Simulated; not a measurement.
# BaOs3: the cost of one run

Computed with an electronic-structure code (DFT PBE, scalar-relativistic, plane waves, PAW, unless a step's input says otherwise).

### Step 1. Starting point

Symmetry: P6/mmm, No. 191, hexagonal system. The conventional cell has a = 4.462 Å, b = 4.462 Å, c = 4.710 Å, α = 90.00°, β = 90.00°, γ = 120.00°. Ba (site symmetry 6/mmm) has 8 Os at 2.35 to 2.58 Å as nearest neighbours. Around Os (site symmetry 6/mmm) lie 2 Ba at 2.35 Å. Around Os (site symmetry -6m2) lie 3 Ba at 2.58 Å and 3 Os at 2.58 Å.

As a file:

```cif
data_structure
_symmetry_space_group_name_H-M 'P 1'
_symmetry_Int_Tables_number 1
_cell_length_a 4.4624
_cell_length_b 4.4624
_cell_length_c 4.7096
_cell_angle_alpha 90.000
_cell_angle_beta 90.000
_cell_angle_gamma 120.000
_cell_volume 81.22
loop_
_atom_site_label
_atom_site_type_symbol
_atom_site_fract_x
_atom_site_fract_y
_atom_site_fract_z
_atom_site_occupancy
Ba1 Ba 0.00000 0.00000 0.00000 1
Os1 Os 0.00000 0.00000 0.50000 1
Os2 Os 0.33333 0.66667 0.00000 1
Os3 Os 0.66667 0.33333 0.00000 1
```

This is candidate A: anti-Li3N type (P6/mmm, No. 191).

(A quick probe on a coarse mesh, which set the mesh and smearing, is not shown.)

### Step 3. Rough relaxation on the coarse mesh (candidate A)

The input, input.yaml:

```yaml
crystal:
  lattice:
    - [4.4624104593, 0.0, 0.0]
    - [-2.2312052296, 3.8645608199, 0.0]
    - [0.0, 0.0, 4.7096111706]
  atoms:
    - { symbol: Ba, position: [0.0, 0.0, 0.0] }
    - { symbol: Os, position: [0.0, 0.0, 0.5] }
    - { symbol: Os, position: [0.3333333333, 0.6666666667, 0.0] }
    - { symbol: Os, position: [0.6666666667, 0.3333333333, 0.0] }
basis:
  ecutwfc: 420
kpoints:
  mp_grid: { grid: [6, 6, 4] }
hamiltonian:
  xc: pbe
scf:
  occupations: { method: gaussian, width: 0.1 }
  lower_state_search: "off"
output:
  forces: true
  stress: true
  eigenvalues: true
relax:
  adjacent_minimum: "off"
  f_tol: 0.04
  max_steps: 70
  cell: { stress_tol: 0.4 }
```

Run with:

```console
$ dft run input.yaml --threads 1 --pin off --max-ram 2560MiB --backend cpu --events-out ev --progress --plain --runs-dir out
```

What time and memory should one allow on 1 thread of Arm Neoverse V2, shared host?

About 24 s, with a peak of 0.39 GiB.
